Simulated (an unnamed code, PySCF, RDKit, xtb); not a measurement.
# Al2N2H6F2: ranking a sample of isomers

A sample of isomers of Al2N2H6F2 is drawn. Aim: find which of them has the lowest free energy at 298.15 K, then its properties. The sample is small against all isomers, and the most stable one of this formula need not be in it.

Plan: many cheap relaxations first (GFN2-xTB), then density-functional screening, relaxation at PBE0-D4/def2-SVP, vibrations (at GFN2-xTB) and a final energy. The numbers are computed, not measured.

6 further runs of the same task are left out: 6 set aside as unsound or not needed.

### 1 Possible bonding patterns

Isomers were drawn by moving bonds and hydrogen atoms under normal valences; this is a sample, not all of them. O–O, O–halogen and N–halogen bonds and N–N–N chains are not drawn. That gives 12 candidates.

```tsv
label	SMILES	spin
c027	[F][Al@H-]1[NH2+][Al@@H-]([F])[NH2+]1	singlet
c066	[F][Al@H-]1[NH2+][Al@H-]([F])[NH2+]1	singlet
c111	[NH3+]/[AlH-]=[NH+]\[AlH-]([F])[F]	singlet
c200	[F][Al-]1([F])[NH2+][AlH2-][NH2+]1	singlet
c222	[F][AlH2-][N@@H+]1[NH2+][Al@H-]1[F]	singlet
c276	[NH2+]=[AlH-][NH2+][AlH-]([F])[F]	singlet
c342	[NH3+][Al-]([F])([F])[NH+]=[AlH2-]	singlet
c411	[NH3+]/[AlH-]=[NH+]/[AlH-]([F])[F]	singlet
c620	[F][AlH-]1[NH2+][AlH-]([F])[NH2+]1	singlet
c692	[F][AlH2-][N@@H+]1[NH2+][Al@@H-]1[F]	singlet
c899	[NH3+][Al@H-]([F])/[NH+]=[AlH-]/[F]	singlet
c926	[NH3+][Al@H-]([F])/[NH+]=[AlH-]\[F]	singlet
```

Candidates are built by distance geometry, with a force field where one applies, in up to four conformers (letters a to d).

### 2 Search with GFN2-xTB

All 49 starts are relaxed the same way. One of them, c714a (drawn by moving bonds of c111a, generation 1, embedded by distance geometry and UFF), in full:

The input, start.xyz:

```xyz
12
c714a
Al    -0.774275     1.644049    -1.465573
Al    -1.998325    -0.595026     0.410862
F     -2.169618     2.775974    -1.586481
F      0.705111     2.586683    -1.732092
N     -0.765858     0.793709     0.268481
N     -0.115368    -0.417304     0.331154
H     -0.921487     0.510407    -2.611701
H     -0.565945     1.411647     1.114965
H      0.372709    -0.682685    -0.588228
H      0.474705    -0.522599     1.231518
H     -2.610617    -1.078399    -0.950097
H     -2.472497    -0.842692     1.917403
```

Command:

```bash
$ xtb start.xyz --gfn 2 --opt
```

Standard output, cut to the lines that bear on the results:

```text
* xtb version 6.7.1
[...]
          :  # basis functions                  42          :
[...]
          :  # electrons                        36          :
[...]
          :  Hamiltonian                  GFN2-xTB          :
[...]
          :  net charge                          0          :
          :  unpaired electrons                  0          :
[...]
   *** convergence criteria satisfied after 14 iterations ***
[...]
   *** GEOMETRY OPTIMIZATION CONVERGED AFTER 31 ITERATIONS ***
[...]
   *** convergence criteria satisfied after 3 iterations ***
[...]
         ::                     SUMMARY                     ::
         :::::::::::::::::::::::::::::::::::::::::::::::::::::
         :: total energy             -20.713056064033 Eh    ::
         :: gradient norm              0.000682484552 Eh/a0 ::
         :: HOMO-LUMO gap              5.199757840058 eV    ::
         ::.................................................::
         :: SCC energy               -20.826086580479 Eh    ::
         :: -> isotropic ES            0.106843797608 Eh    ::
         :: -> anisotropic ES          0.009181628080 Eh    ::
         :: -> anisotropic XC          0.006351095900 Eh    ::
         :: -> dispersion             -0.007489401153 Eh    ::
         :: repulsion energy           0.113030516447 Eh    ::
         :: add. restraining           0.000000000000 Eh    ::
         :: total charge              -0.000000000000 e     ::
         :::::::::::::::::::::::::::::::::::::::::::::::::::::
[...]
        18        2.0000           -0.4159405             -11.3183 (HOMO)
        19                         -0.2248529              -6.1186 (LUMO)
[...]
          | TOTAL ENERGY              -20.713056064033 Eh   |
          | GRADIENT NORM               0.000682484552 Eh/α |
          | HOMO-LUMO GAP               5.199757840058 eV   |
           -------------------------------------------------
[...]
```

### 3 The minima found

49 of the 49 relaxations converged; 9 ended on a minimum already found. 40 distinct structures remain, the lowest 22 here:

```tsv
label	start	SMILES after	spin	energy (kcal/mol)	note
c620b	drawn	[F][AlH-]1[NH2+][AlH-]([F])[NH2+]1	singlet	0.0	
c066a	drawn	[F][AlH-]1[NH2+][AlH-]([F])[NH2+]1	singlet	1.6	
c200a	drawn	[F][Al]1([F])[NH2][AlH2][NH2]1 ‡	singlet	10.7	
c276b	drawn	[NH2][AlH]1[NH2][AlH]([F])[F]1 ‡	singlet	13.0	bonds changed
c789a	drawn	[NH2][Al]1([F])[H][AlH]([F])[NH2]1 ‡	singlet	14.7	H-bridged
c789b	drawn	[NH2][Al]1([F])[H][AlH]([F])[NH2]1 ‡	singlet	15.2	H-bridged
c276a	drawn	[NH2][AlH]1[NH2][AlH]1([F])[F] ‡	singlet	17.5	bonds changed
c926a	drawn	[NH3][AlH]1([F])[NH][AlH]1[F] ‡	singlet	22.3	bonds changed
c899a	drawn	[NH3][AlH]1([F])[NH][AlH]1[F] ‡	singlet	23.1	bonds changed
c411c	drawn	[NH3][AlH]1[NH][AlH]([F])[F]1 ‡	singlet	27.7	bonds changed
c342a	drawn	[NH3][Al]1([F])[NH][AlH2][F]1 ‡	singlet	30.9	bonds changed
c111b	drawn	[NH3][AlH]1[H][Al]([F])([F])[NH]1 ‡	singlet	31.0	H-bridged
c111a	drawn	[NH3+]/[AlH-]=[NH+]\[AlH-]([F])[F]	singlet	45.1	
c222a	drawn	[F][AlH]1[H][AlH]2([F])[NH2][NH]12 ‡	singlet	48.1	H-bridged
c003b	drawn	[F][AlH]1[NH][NH2][AlH2][F]1 ‡	singlet	50.6	bonds changed
c003a	drawn	[F][AlH]1[F][AlH2]2[NH2][NH]12 ‡	singlet	50.7	bonds changed
c546b	drawn	[F][AlH]1[NH2][NH][AlH2][F]1 ‡	singlet	54.4	bonds changed
c640a	drawn	[NH3+][Al-]1([F])[NH2+][AlH-]1[F]	singlet	57.5	
c894a	drawn	[NH2][AlH]([NH3])[Al]([F])[F] ‡	singlet	58.0	bonds changed
c222b	drawn	[F][AlH2-][N@@H+]1[NH2+][Al@H-]1[F]	singlet	58.7	
c692a	drawn	[F][AlH2-][N@@H+]1[NH2+][Al@@H-]1[F]	singlet	58.9	
c692b	drawn	[F][AlH2-][N@@H+]1[NH2+][Al@@H-]1[F]	singlet	59.6
```

‡ marks the bonded skeleton alone, with all bonds drawn single: no Lewis structure was assigned that passes a check against the bond lengths.

### 4 Second filter: single points

A choice of the minima (the low ones first, few conformers of a pattern, up to a cap) and the lowest that fell apart get a single point at r2SCAN-D4/def2-SVP on the tight-binding geometry, and one at HF/STO-3G for comparison. The lowest singlets are also tried as triplets at the same geometry (label ending in t). The first, c066a:

The input, input.yaml:

```yaml
basis:
  gaussian:
    orbitals: def2-SVP
crystal:
  periodic: [false, false, false]
  atoms:
    - symbol: Al
      position_ang: [-0.326852, 1.732703, -0.431644]
    - symbol: Al
      position_ang: [-1.486256, -0.764303, -0.163882]
    - symbol: F
      position_ang: [1.282788, 1.917183, -0.114576]
    - symbol: F
      position_ang: [-3.093927, -0.961652, -0.483804]
    - symbol: N
      position_ang: [-0.617290, 0.207928, -1.632289]
    - symbol: "N"
      position_ang: [-1.203691, 0.764175, 1.034139]
    - symbol: H
      position_ang: [-1.198063, 2.897530, -0.865781]
    - symbol: H
      position_ang: [0.217820, -0.243443, -2.006903]
    - symbol: H
      position_ang: [-1.205335, 0.416064, -2.440300]
    - symbol: H
      position_ang: [-0.608824, -1.921964, 0.275043]
    - symbol: H
      position_ang: [-0.622282, 0.554005, 1.846465]
    - symbol: H
      position_ang: [-2.039472, 1.219733, 1.402559]
hamiltonian:
  xc: r2scan
  dispersion: d4
scf:
  lower_state_search: "off"
output: {orbitals: {seedname: orbitals}}
```

Command:

```bash
$ dft run input.yaml --threads 2 --pin off --max-ram 5220MiB --events-out events.jsonl --progress --plain --runs-dir runs
```

Standard output, cut to the lines that bear on the results:

```text
Warning: RAYON_NUM_THREADS=2 ignored (pool sized by the plan → 2); use --threads N
Functional definition: r2SCAN
  name "r2SCAN"
[...]
1374 factors; their error is unknown
[...]
mean field -21697.74185213 eV, -797.3773058083 hartree, gradient 1.1e-6 eV, S^2 0.000000; 0 other end points of the search recorded, 0 dependent functions left out
reference -21697.74186768 eV, -797.3773063795 hartree; 32, 32 occupied and 90, 90 virtual orbitals, 1374 factors
Total energy: -21697.81008770 eV, -797.3798134192 hartree
Checks for a lower state left out: stability, starts, cluster_reference, orbital_swaps, neighbouring_geometries, increment
```

Wall time 2.8 s (2 threads of Arm Neoverse V1, shared host); peak memory 0.16 GiB.

Relative energies in kcal/mol, each column from its lowest structure that stays in one piece:

```tsv
label	SMILES	spin	GFN2-xTB	HF/STO-3G	r2SCAN-D4/def2-SVP
c200a	[F][Al]1([F])[NH2][AlH2][NH2]1 ‡	singlet	10.7	1.0	0.0
c066a	[F][AlH-]1[NH2+][AlH-]([F])[NH2+]1	singlet	1.6	0.0	1.3
c620b	[F][AlH-]1[NH2+][AlH-]([F])[NH2+]1	singlet	0.0	2.8	3.6
c276b	[NH2][AlH]1[NH2][AlH]([F])[F]1 ‡	singlet	13.0	10.0	16.9
c789b	[NH2][Al]1([F])[H][AlH]([F])[NH2]1 ‡	singlet	15.2	53.4	25.8
c789a	[NH2][Al]1([F])[H][AlH]([F])[NH2]1 ‡	singlet	14.7	56.3	27.6
c276a	[NH2][AlH]1[NH2][AlH]1([F])[F] ‡	singlet	17.5	56.9	27.7
c411c	[NH3][AlH]1[NH][AlH]([F])[F]1 ‡	singlet	27.7	65.0	30.1
c926a	[NH3][AlH]1([F])[NH][AlH]1[F] ‡	singlet	22.3	92.1	39.6
c899a	[NH3][AlH]1([F])[NH][AlH]1[F] ‡	singlet	23.1	98.1	43.7
c200at	[F][Al]1([F])[NH2][AlH2][NH2]1 ‡	triplet	–	–	158.5
c505a	[H][H][Al]1([F])[NH]([NH2])[AlH]1[F] ‡	singlet	100.0	245.4	161.0
c066at	[F][AlH-]1[NH2+][AlH-]([F])[NH2+]1	triplet	–	–	167.2
```

‡ marks the bonded skeleton alone, with all bonds drawn single: no Lewis structure was assigned that passes a check against the bond lengths.

### 5 Refinement at PBE0-D4/def2-SVP

4 candidates are relaxed at PBE0-D4/def2-SVP (chosen among the lowest in one piece). The first, c066a:

The input, input.yaml:

```yaml
crystal:
  periodic: [false, false, false]
  atoms:
    - {symbol: Al, position_ang: [-0.326852, 1.732703, -0.431644]}
    - {symbol: Al, position_ang: [-1.486256, -0.764303, -0.163882]}
    - {symbol: F, position_ang: [1.282788, 1.917183, -0.114576]}
    - {symbol: F, position_ang: [-3.093927, -0.961652, -0.483804]}
    - {symbol: "N", position_ang: [-0.617290, 0.207928, -1.632289]}
    - {symbol: "N", position_ang: [-1.203691, 0.764175, 1.034139]}
    - {symbol: H, position_ang: [-1.198063, 2.897530, -0.865781]}
    - {symbol: H, position_ang: [0.217820, -0.243443, -2.006903]}
    - {symbol: H, position_ang: [-1.205335, 0.416064, -2.440300]}
    - {symbol: H, position_ang: [-0.608824, -1.921964, 0.275043]}
    - {symbol: H, position_ang: [-0.622282, 0.554005, 1.846465]}
    - {symbol: H, position_ang: [-2.039472, 1.219733, 1.402559]}
basis:
  gaussian:
    orbitals: def2-SVP
hamiltonian:
  xc: {name: PBE0}
  dispersion: d4
scf:
  lower_state_search: "off"
relax:
  f_tol: 0.006
```

Command:

```bash
$ dft run input.yaml --threads 2 --pin off --max-ram 5220MiB --events-out events.jsonl --progress --plain --runs-dir runs
```

Standard output, cut to the lines that bear on the results:

```text
Warning: RAYON_NUM_THREADS=2 ignored (pool sized by the plan → 2); use --threads N
[...]
Functional definition: PBE0
  name "PBE0"
[...]
1242 factors; integrals over basis functions are off by at most 3.3e-4 eV
[...]
mean field -21688.09397687 eV, -797.0227529317 hartree, gradient 1.6e-6 eV, S^2 0.000000; 0 other end points of the search recorded, 0 dependent functions left out
[...]
Atom 8 at    -1.247633     0.341841    -2.396051 Å, force    -0.000340    -0.000924    -0.000514 eV/Å
Atom 9 at    -0.639995    -2.102879     0.299333 Å, force    -0.001444     0.000875    -0.000563 eV/Å
Atom 10 at    -0.572016     0.629093     1.800202 Å, force     0.000641     0.000844     0.000517 eV/Å
Atom 11 at    -2.070591     1.125640     1.367301 Å, force    -0.000584    -0.000696     0.000569 eV/Å
Dipole moment:    -0.001168     0.000913    -0.000446 e Å
Checks for a lower state left out: stability, starts, cluster_reference, orbital_swaps, neighbouring_geometries, increment
```

Run time: 24 s. Hardware: 2 threads of Arm Neoverse V1, shared host; peak memory 0.26 GiB.

Energy change by step (eV): 0.0000, -0.1145, -0.1402, -0.1471, -0.1514, -0.1489, -0.1522, -0.1526.

After the run. Bond lengths: Al1–F3 1.680 Å, Al2–F4 1.680 Å, Al1–N5 1.953 Å, Al2–N5 1.953 Å, Al1–N6 1.953 Å, Al2–N6 1.953 Å, Al1–H7 1.581 Å, N5–H8 1.022 Å, N5–H9 1.022 Å, Al2–H10 1.581 Å, N6–H11 1.022 Å, N6–H12 1.022 Å. Some angles: F3–Al1–N5 106.2°, F3–Al1–N6 106.2°, N5–Al1–N6 87.8°, F4–Al2–N5 106.2°, F4–Al2–N6 106.2°, N5–Al2–N6 87.8°, Al1–N5–Al2 92.2°, Al1–N6–Al2 92.2°, F3–Al1–H7 120.6°, N5–Al1–H7 115.4°.

### 6 The relaxed candidates

```tsv
label	spin	r2SCAN-D4/def2-SVP (kcal/mol)	PBE0-D4/def2-SVP, relaxed (kcal/mol)	time
c066a	singlet	1.3	0.0	24 s
c200a	singlet	0.0	0.3	15 s
c620b	singlet	3.6	0.3	32 s
c276b	singlet	16.9	13.3	38 s
```

c066a: Bond lengths: Al1–F3 1.680 Å, Al2–F4 1.680 Å, Al1–N5 1.953 Å, Al2–N5 1.953 Å, Al1–N6 1.953 Å, Al2–N6 1.953 Å, Al1–H7 1.581 Å, N5–H8 1.022 Å, N5–H9 1.022 Å, Al2–H10 1.581 Å, N6–H11 1.022 Å, N6–H12 1.022 Å. Some angles: F3–Al1–N5 106.2°, F3–Al1–N6 106.2°, N5–Al1–N6 87.8°, F4–Al2–N5 106.2°, F4–Al2–N6 106.2°, N5–Al2–N6 87.8°, Al1–N5–Al2 92.2°, Al1–N6–Al2 92.2°, F3–Al1–H7 120.6°, N5–Al1–H7 115.4°.

c200a: Bond lengths: Al1–F3 1.668 Å, Al1–F4 1.668 Å, Al1–N5 1.924 Å, Al2–N5 1.982 Å, Al1–N6 1.924 Å, Al2–N6 1.982 Å, N5–H7 1.021 Å, N5–H8 1.021 Å, Al2–H9 1.591 Å, Al2–H10 1.591 Å, N6–H11 1.021 Å, N6–H12 1.021 Å. Some angles: F3–Al1–F4 120.1°, F3–Al1–N5 110.7°, F3–Al1–N6 110.7°, F4–Al1–N5 110.7°, F4–Al1–N6 110.7°, N5–Al1–N6 89.9°, Al1–N5–Al2 91.7°, N5–Al2–N6 86.6°, Al1–N6–Al2 91.7°, Al1–N5–H7 114.2°.

c620b: Bond lengths: Al1–F3 1.678 Å, Al2–F4 1.678 Å, Al1–N5 1.953 Å, Al2–N5 1.953 Å, Al1–N6 1.953 Å, Al2–N6 1.953 Å, Al1–H7 1.582 Å, N5–H8 1.023 Å, N5–H9 1.020 Å, Al2–H10 1.582 Å, N6–H11 1.020 Å, N6–H12 1.023 Å. Some angles: F3–Al1–N5 107.7°, F3–Al1–N6 107.7°, N5–Al1–N6 87.6°, F4–Al2–N5 107.7°, F4–Al2–N6 107.7°, N5–Al2–N6 87.6°, Al1–N5–Al2 92.3°, Al1–N6–Al2 92.3°, F3–Al1–H7 120.7°, N5–Al1–H7 114.1°.

c276b: Bond lengths: Al1–F3 1.871 Å, Al2–F3 1.821 Å, Al2–F4 1.672 Å, Al1–N5 1.776 Å, Al1–N6 1.971 Å, Al2–N6 1.933 Å, N5–H7 1.014 Å, N5–H8 1.014 Å, Al1–H9 1.581 Å, N6–H10 1.022 Å, N6–H11 1.021 Å, Al2–H12 1.572 Å. Some angles: Al1–F3–Al2 100.4°, F3–Al1–N5 111.9°, F3–Al1–N6 81.9°, N5–Al1–N6 112.0°, F3–Al2–F4 107.0°, F3–Al2–N6 84.3°, F4–Al2–N6 107.2°, Al1–N6–Al2 93.2°, F3–Al1–H9 109.0°, N5–Al1–H9 122.4°.

### 7 Harmonic analysis of the finalists

The lowest few in one piece go on as finalists. In this search the thermal terms come from GFN2-xTB at its own nearest minimum. The first, c066a:

The input, start.xyz:

```xyz
12
c066a
Al    -0.380064     1.779762    -0.452566
Al    -1.435772    -0.810383    -0.143970
F      1.263109     1.857588    -0.109358
F     -3.078939    -0.891492    -0.486478
N     -0.625314     0.214921    -1.595859
N     -1.192721     0.755309     0.998662
H     -1.173118     3.074012    -0.895656
H      0.251671    -0.155453    -1.966534
H     -1.247633     0.341841    -2.396051
H     -0.639995    -2.102879     0.299333
H     -0.572016     0.629093     1.800202
H     -2.070591     1.125640     1.367301
```

Command:

```bash
$ xtb start.xyz --gfn 2 --ohess tight
```

Standard output, cut to the lines that bear on the results:

```text
[...]
         ::                     SUMMARY                     ::
         :::::::::::::::::::::::::::::::::::::::::::::::::::::
         :: total energy             -20.806137249887 Eh    ::
         :: gradient norm              0.000072406687 Eh/a0 ::
         :: HOMO-LUMO gap              6.978358115282 eV    ::
         ::.................................................::
         :: SCC energy               -20.936298783494 Eh    ::
         :: -> isotropic ES            0.107422942882 Eh    ::
         :: -> anisotropic ES          0.010556525223 Eh    ::
         :: -> anisotropic XC          0.003617703560 Eh    ::
         :: -> dispersion             -0.007437635284 Eh    ::
         :: repulsion energy           0.130161533607 Eh    ::
         :: add. restraining           0.000000000000 Eh    ::
         :: total charge               0.000000000000 e     ::
         :::::::::::::::::::::::::::::::::::::::::::::::::::::
[...]
          | TOTAL ENERGY              -20.806137249888 Eh   |
          | TOTAL ENTHALPY            -20.727231154036 Eh   |
          | TOTAL FREE ENERGY         -20.772886746190 Eh   |
          | GRADIENT NORM               0.000072354053 Eh/α |
[...]
```

### 8 Zero-point energy and free-energy terms

As xtb prints them, at 298.15 K, with its own treatment of low modes:

```tsv
label	SMILES	spin	lowest mode (cm⁻¹)	zero-point (kcal/mol)	G − E (kcal/mol)
c066a	[F][AlH-]1[NH2+][AlH-]([F])[NH2+]1	singlet	34	42.4	20.9
c200a	[F][Al]1([F])[NH2][AlH2][NH2]1 ‡	singlet	50	42.0	20.6
c620b	[F][AlH-]1[NH2+][AlH-]([F])[NH2+]1	singlet	60	42.5	21.1
c276b	[NH2][AlH]1[NH2][AlH]([F])[F]1 ‡	singlet	45	42.0	19.9
```

‡ marks the bonded skeleton alone, with all bonds drawn single: no Lewis structure was assigned that passes a check against the bond lengths.

### 9 Energies at the top level

Single points at CCSD(T)/def2-SVP + MP2/def2-TZVPP - MP2/def2-SVP on the refined geometries decide the order.

c066a, CCSD(T)/def2-SVP:

The input, input.yaml:

```yaml
crystal:
  periodic: [false, false, false]
  atoms:
    - {symbol: Al, position_ang: [-0.380064, 1.779762, -0.452566]}
    - {symbol: Al, position_ang: [-1.435772, -0.810383, -0.143970]}
    - {symbol: F, position_ang: [1.263109, 1.857588, -0.109358]}
    - {symbol: F, position_ang: [-3.078939, -0.891492, -0.486478]}
    - {symbol: N, position_ang: [-0.625314, 0.214921, -1.595859]}
    - {symbol: N, position_ang: [-1.192721, 0.755309, 0.998662]}
    - {symbol: H, position_ang: [-1.173118, 3.074012, -0.895656]}
    - {symbol: H, position_ang: [0.251671, -0.155453, -1.966534]}
    - {symbol: H, position_ang: [-1.247633, 0.341841, -2.396051]}
    - {symbol: H, position_ang: [-0.639995, -2.102879, 0.299333]}
    - {symbol: H, position_ang: [-0.572016, 0.629093, 1.800202]}
    - {symbol: H, position_ang: [-2.070591, 1.125640, 1.367301]}
basis:
  gaussian:
    orbitals: def2-SVP
correlation:
  method: ccsd_t
  frozen_orbitals: {"N": 1, H: 0, Al: 5, F: 1}
```

Command:

```bash
$ dft run input.yaml --threads 2 --pin off --max-ram 5220MiB --events-out events.jsonl --progress --plain --runs-dir runs
```

Standard output, cut to the lines that bear on the results:

```text
Warning: RAYON_NUM_THREADS=2 ignored (pool sized by the plan → 2); use --threads N
Functional definition: HF
  name "HF"
[...]
1166 factors; integrals over basis functions are off by at most 1.0e-3 eV
[...]
mean field -21633.94658688 eV, -795.0328730522 hartree, gradient 5.3e-6 eV, S^2 0.000000; 0 other end points of the search recorded, 0 dependent functions left out
14 core orbitals not correlated: weight in the atoms' cores, before any rotation towards them, 1.000 or more for the frozen orbitals, at most 0.000 for the correlated occupied ones
reference -21633.94658688 eV, -795.0328730522 hartree; 18, 18 occupied and 90, 90 virtual orbitals, 1166 factors
second order -23.32848694 eV of doubles, -0.00000000 eV of singles
cycle   1  -23.78688720 eV  change   -4.6e-1 eV  update   1.0e-1
[...]
cycle   9  -24.42830989 eV  change    1.4e-5 eV  update   1.0e-5
perturbative correction -0.46328068 eV, -0.0170252510 hartree
Total energy: -21658.83817745 eV, -795.9476221335 hartree
```

It took 20 s on 2 threads of Arm Neoverse V1, shared host; peak memory 0.69 GiB.

### 10 c066a at MP2/def2-TZVPP

The input, input.yaml:

```yaml
crystal:
  periodic: [false, false, false]
  atoms:
    - symbol: Al
      position_ang: [-0.380064, 1.779762, -0.452566]
    - symbol: Al
      position_ang: [-1.435772, -0.810383, -0.143970]
    - symbol: F
      position_ang: [1.263109, 1.857588, -0.109358]
    - symbol: F
      position_ang: [-3.078939, -0.891492, -0.486478]
    - symbol: N
      position_ang: [-0.625314, 0.214921, -1.595859]
    - symbol: "N"
      position_ang: [-1.192721, 0.755309, 0.998662]
    - symbol: H
      position_ang: [-1.173118, 3.074012, -0.895656]
    - symbol: H
      position_ang: [0.251671, -0.155453, -1.966534]
    - symbol: H
      position_ang: [-1.247633, 0.341841, -2.396051]
    - symbol: H
      position_ang: [-0.639995, -2.102879, 0.299333]
    - symbol: H
      position_ang: [-0.572016, 0.629093, 1.800202]
    - symbol: H
      position_ang: [-2.070591, 1.125640, 1.367301]
basis:
  gaussian: {orbitals: def2-TZVPP}
correlation: {method: mp2, frozen_orbitals: {"N": 1, H: 0, Al: 5, F: 1}}
```

Command:

```bash
$ dft run input.yaml --threads 2 --pin off --max-ram 5220MiB --events-out events.jsonl --progress --plain --runs-dir runs
```

Standard output, cut to the lines that bear on the results:

```text
Warning: RAYON_NUM_THREADS=2 ignored (pool sized by the plan → 2); use --threads N
[... 2 set-up lines as earlier in the session ...]
[...]
1758 factors; integrals over basis functions are off by at most 1.2e-3 eV
[...]
mean field -21649.14462659 eV, -795.5913907098 hartree, gradient 7.5e-6 eV, S^2 0.000000; 0 other end points of the search recorded, 0 dependent functions left out
14 core orbitals not correlated: weight in the atoms' cores, before any rotation towards them, 1.000 or more for the frozen orbitals, at most 0.000 for the correlated occupied ones
reference -21649.14462659 eV, -795.5913907098 hartree; 18, 18 occupied and 260, 260 virtual orbitals, 1758 factors
second order -30.10807836 eV of doubles, -0.00000000 eV of singles
Total energy: -21679.25270495 eV, -796.6978421816 hartree
```

It took 9.6 s on 2 threads of Arm Neoverse V1, shared host; peak memory 0.84 GiB.

(Continued in part 2 of 2.)
